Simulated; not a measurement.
**Nudged elastic band run: Si6BO16, charge +1**

Input:

```yaml
crystal:
  lattice:
    - [-4.044, -4.044, 0.0]
    - [4.044, -4.044, 0.0]
    - [0.0, 0.0, 5.238]
  atoms:
    - { symbol: B, position: [0.41626843, 0.41353218, 0.00840913] }
    - { symbol: Si, position: [-0.00013404, 0.50334779, 0.2675568] }
    - { symbol: O, position: [0.18986044, 0.51304917, 0.00832374] }
    - { symbol: O, position: [0.01469245, 0.20021683, 0.26088813] }
    - { symbol: O, position: [0.80647971, 0.48591531, 0.00528858] }
    - { symbol: O, position: [-0.01435899, 0.80458081, 0.26048736] }
    - { symbol: Si, position: [0.00316763, 0.50104913, 0.74775286] }
    - { symbol: O, position: [0.20366804, 0.51841003, 0.50594447] }
    - { symbol: O, position: [0.01416663, 0.19724079, 0.76189394] }
    - { symbol: O, position: [0.80520961, 0.49897547, 0.50850943] }
    - { symbol: O, position: [-0.01112679, 0.80575434, 0.76225774] }
    - { symbol: Si, position: [0.00398373, 0.00165171, 0.01290793] }
    - { symbol: Si, position: [0.49920608, 0.05190214, 0.2678049] }
    - { symbol: O, position: [0.69865748, 0.02057831, 0.02173726] }
    - { symbol: O, position: [0.57182238, 0.63361298, -0.01102273] }
    - { symbol: O, position: [0.30902219, -0.0283275, 0.02580813] }
    - { symbol: O, position: [0.47480789, 0.33520105, 0.25259488] }
    - { symbol: Si, position: [0.00084585, 0.00169543, 0.51099225] }
    - { symbol: Si, position: [0.50263372, 0.0146276, 0.76353039] }
    - { symbol: O, position: [0.69585328, 0.01749471, 0.50599269] }
    - { symbol: O, position: [0.53268655, 0.70768759, 0.7566202] }
    - { symbol: O, position: [0.30928578, -0.02218715, 0.50779455] }
    - { symbol: O, position: [0.46835075, 0.30078227, 0.77975304] }
total_charge: 1
basis:
  ecutwfc: 420.0
kpoints:
  mp_grid: { grid: [2, 2, 2] }
hamiltonian:
  xc: pbesol
  pseudopotentials: { kind: paw, paw: { folder: soft_1 } }
scf:
  occupations: { method: gaussian, width: 0.05 }
  lower_state_search: "off"
neb:
  images: 7
  f_tol: 0.03
  initial_path: idpp
  max_iterations: 20
  final_atoms:
    - { symbol: B, position: [0.5, 0.5, 0.5] }
    - { symbol: Si, position: [0.0, 0.5, 0.25007617] }
    - { symbol: O, position: [0.19672193, 0.5, 0.0] }
    - { symbol: O, position: [0.0, 0.19631122, 0.25134099] }
    - { symbol: O, position: [0.80327807, 0.5, 0.0] }
    - { symbol: O, position: [0.0, 0.80368878, 0.25134099] }
    - { symbol: Si, position: [0.0, 0.5, 0.74992383] }
    - { symbol: O, position: [0.20006801, 0.5, 0.5] }
    - { symbol: O, position: [0.0, 0.19631122, 0.74865901] }
    - { symbol: O, position: [0.79993199, 0.5, 0.5] }
    - { symbol: O, position: [0.0, 0.80368878, 0.74865901] }
    - { symbol: Si, position: [0.0, 0.0, 0.0] }
    - { symbol: Si, position: [0.5, 0.0, 0.24830909] }
    - { symbol: O, position: [0.69529997, 0.0, 0.0] }
    - { symbol: O, position: [0.5, 0.6918334, 0.28454439] }
    - { symbol: O, position: [0.30470003, 0.0, 0.0] }
    - { symbol: O, position: [0.5, 0.3081666, 0.28454439] }
    - { symbol: Si, position: [0.0, 0.0, 0.5] }
    - { symbol: Si, position: [0.5, 0.0, 0.75169091] }
    - { symbol: O, position: [0.69816776, 0.0, 0.5] }
    - { symbol: O, position: [0.5, 0.6918334, 0.71545561] }
    - { symbol: O, position: [0.30183224, 0.0, 0.5] }
    - { symbol: O, position: [0.5, 0.3081666, 0.71545561] }
  order_check: false
```

Run as:

```bash
$ dft run input.yaml --threads 1 --pin off --max-ram 3072MiB --backend cpu --events-out ev --progress --plain --runs-dir out
```

Output, in part (warnings, iteration lines):

```
NEB end point (image 0): max|allowed force component| = 1.309e-2 eV/Å (the criterion of neb.relax_end_points is 1.000e-2)
NEB end point (image 8): max|allowed force component| = 2.869e-2 eV/Å (the criterion of neb.relax_end_points is 1.000e-2)
NEB iter   1: max|band force component| = 4.251e0 eV/Å  barrier→ = 7.2742 eV  barrier← = 3.6695 eV  Δτ_max = 0.1075 Å  (112 SCF iters)
NEB iter   2: max|band force component| = 3.246e0 eV/Å  barrier→ = 6.4950 eV  barrier← = 2.8903 eV  Δτ_max = 0.2000 Å  (72 SCF iters)
NEB iter   3: max|band force component| = 6.089e0 eV/Å  barrier→ = 5.3865 eV  barrier← = 1.7818 eV  Δτ_max = 0.1033 Å  (79 SCF iters)
NEB iter   4: max|band force component| = 2.733e0 eV/Å  barrier→ = 4.7812 eV  barrier← = 1.1764 eV  Δτ_max = 0.1037 Å  (77 SCF iters)
NEB iter   5: max|band force component| = 1.985e0 eV/Å  barrier→ = 4.3517 eV  barrier← = 0.7470 eV  Δτ_max = 0.0993 Å  (72 SCF iters)
NEB iter   6: max|band force component| = 1.362e0 eV/Å  barrier→ = 4.0216 eV  barrier← = 0.4169 eV  Δτ_max = 0.1000 Å  (70 SCF iters)
NEB iter   7: max|band force component| = 1.530e0 eV/Å  barrier→ = 3.9296 eV  barrier← = 0.3248 eV  Δτ_max = 0.0499 Å  (74 SCF iters)
NEB iter   8: max|band force component| = 1.384e0 eV/Å  barrier→ = 3.8310 eV  barrier← = 0.2263 eV  Δτ_max = 0.0504 Å  (72 SCF iters)
NEB iter   9: max|band force component| = 1.457e0 eV/Å  barrier→ = 3.7456 eV  barrier← = 0.1409 eV  Δτ_max = 0.1004 Å  (69 SCF iters)
NEB iter  10: max|band force component| = 1.538e0 eV/Å  barrier→ = 3.7541 eV  barrier← = 0.1493 eV  Δτ_max = 0.1019 Å  (72 SCF iters)
NEB iter  11: max|band force component| = 1.468e0 eV/Å  barrier→ = 3.7532 eV  barrier← = 0.1484 eV  Δτ_max = 0.1046 Å  (72 SCF iters)
NEB iter  12: max|band force component| = 1.599e0 eV/Å  barrier→ = 3.7564 eV  barrier← = 0.1516 eV  Δτ_max = 0.1019 Å  (72 SCF iters)
NEB iter  13: max|band force component| = 1.871e0 eV/Å  barrier→ = 3.7899 eV  barrier← = 0.1852 eV  Δτ_max = 0.0501 Å  (73 SCF iters)
NEB iter  14: max|band force component| = 1.516e0 eV/Å  barrier→ = 3.8041 eV  barrier← = 0.1994 eV  Δτ_max = 0.0507 Å  (65 SCF iters)
NEB iter  15: max|band force component| = 1.654e0 eV/Å  barrier→ = 3.7914 eV  barrier← = 0.1866 eV  Δτ_max = 0.0504 Å  (67 SCF iters)
NEB iter  16: max|band force component| = 1.627e0 eV/Å  barrier→ = 3.7671 eV  barrier← = 0.1624 eV  Δτ_max = 0.1012 Å  (68 SCF iters)
NEB iter  17: max|band force component| = 1.669e0 eV/Å  barrier→ = 3.7490 eV  barrier← = 0.1443 eV  Δτ_max = 0.1010 Å  (69 SCF iters)
NEB iter  18: max|band force component| = 1.992e0 eV/Å  barrier→ = 3.7472 eV  barrier← = 0.1425 eV  Δτ_max = 0.1011 Å  (79 SCF iters)
NEB iter  19: max|band force component| = 1.954e0 eV/Å  barrier→ = 3.7450 eV  barrier← = 0.1403 eV  Δτ_max = 0.1014 Å  (80 SCF iters)
NEB iter  20: max|band force component| = 1.152e0 eV/Å  barrier→ = 3.7399 eV  barrier← = 0.1352 eV  Δτ_max = 0.1029 Å  (78 SCF iters)
Error: NEB band did not converge after 20 iterations: max|band force component| = 1.15e0 eV/Å (threshold 3.0e-2); raise `neb.max_iterations` in a new run, which can start from the last band evaluated (`neb.initial_path`, with `crystal.atoms` and `neb.final_atoms` set to its first and last images), …
```

It did not converge within its limit. The band didn't meet its force threshold, so its energies are provisional: the largest band force was still 1.15 eV/Å, and over the last iterations the top stayed at 3.75 eV. Inner images lie below an end point, which means an intermediate or an end that isn't the lowest structure nearby. Limits of this set-up: coarse k mesh, PAW files made for another functional, charged cell in a uniform background, uncorrected.

Final band (atoms are numbered from 1 in the order of the input):

```json
{"image": "0", "path coordinate (Å)": "0.00", "energy (eV)": "0.00", "B1–O3 (Å)": "1.41", "O15–O21 (Å)": "1.31", "B1–O8 (Å)": "2.94"}
{"image": "1", "path coordinate (Å)": "1.09", "energy (eV)": "2.20", "B1–O3 (Å)": "1.36", "O15–O21 (Å)": "1.29", "B1–O8 (Å)": "2.62"}
{"image": "2", "path coordinate (Å)": "2.18", "energy (eV)": "2.56", "B1–O3 (Å)": "1.34", "O15–O21 (Å)": "1.38", "B1–O8 (Å)": "1.89"}
{"image": "3", "path coordinate (Å)": "3.27", "energy (eV)": "1.49", "B1–O3 (Å)": "1.45", "O15–O21 (Å)": "1.45", "B1–O8 (Å)": "1.43"}
{"image": "4", "path coordinate (Å)": "4.38", "energy (eV)": "1.20", "B1–O3 (Å)": "1.51", "O15–O21 (Å)": "1.44", "B1–O8 (Å)": "1.45"}
{"image": "5", "path coordinate (Å)": "5.48", "energy (eV)": "-0.03", "B1–O3 (Å)": "2.33", "O15–O21 (Å)": "2.22", "B1–O8 (Å)": "1.42"}
{"image": "6", "path coordinate (Å)": "6.33", "energy (eV)": "3.07", "B1–O3 (Å)": "2.50", "O15–O21 (Å)": "2.34", "B1–O8 (Å)": "1.40"}
{"image": "7", "path coordinate (Å)": "7.07", "energy (eV)": "3.74", "B1–O3 (Å)": "2.56", "O15–O21 (Å)": "2.48", "B1–O8 (Å)": "1.42"}
{"image": "8", "path coordinate (Å)": "7.80", "energy (eV)": "3.60", "B1–O3 (Å)": "3.14", "O15–O21 (Å)": "2.26", "B1–O8 (Å)": "1.72"}
```

Run time: 18 min on 1 thread of Arm Neoverse V2 (shared host), peak memory 0.75 GiB.
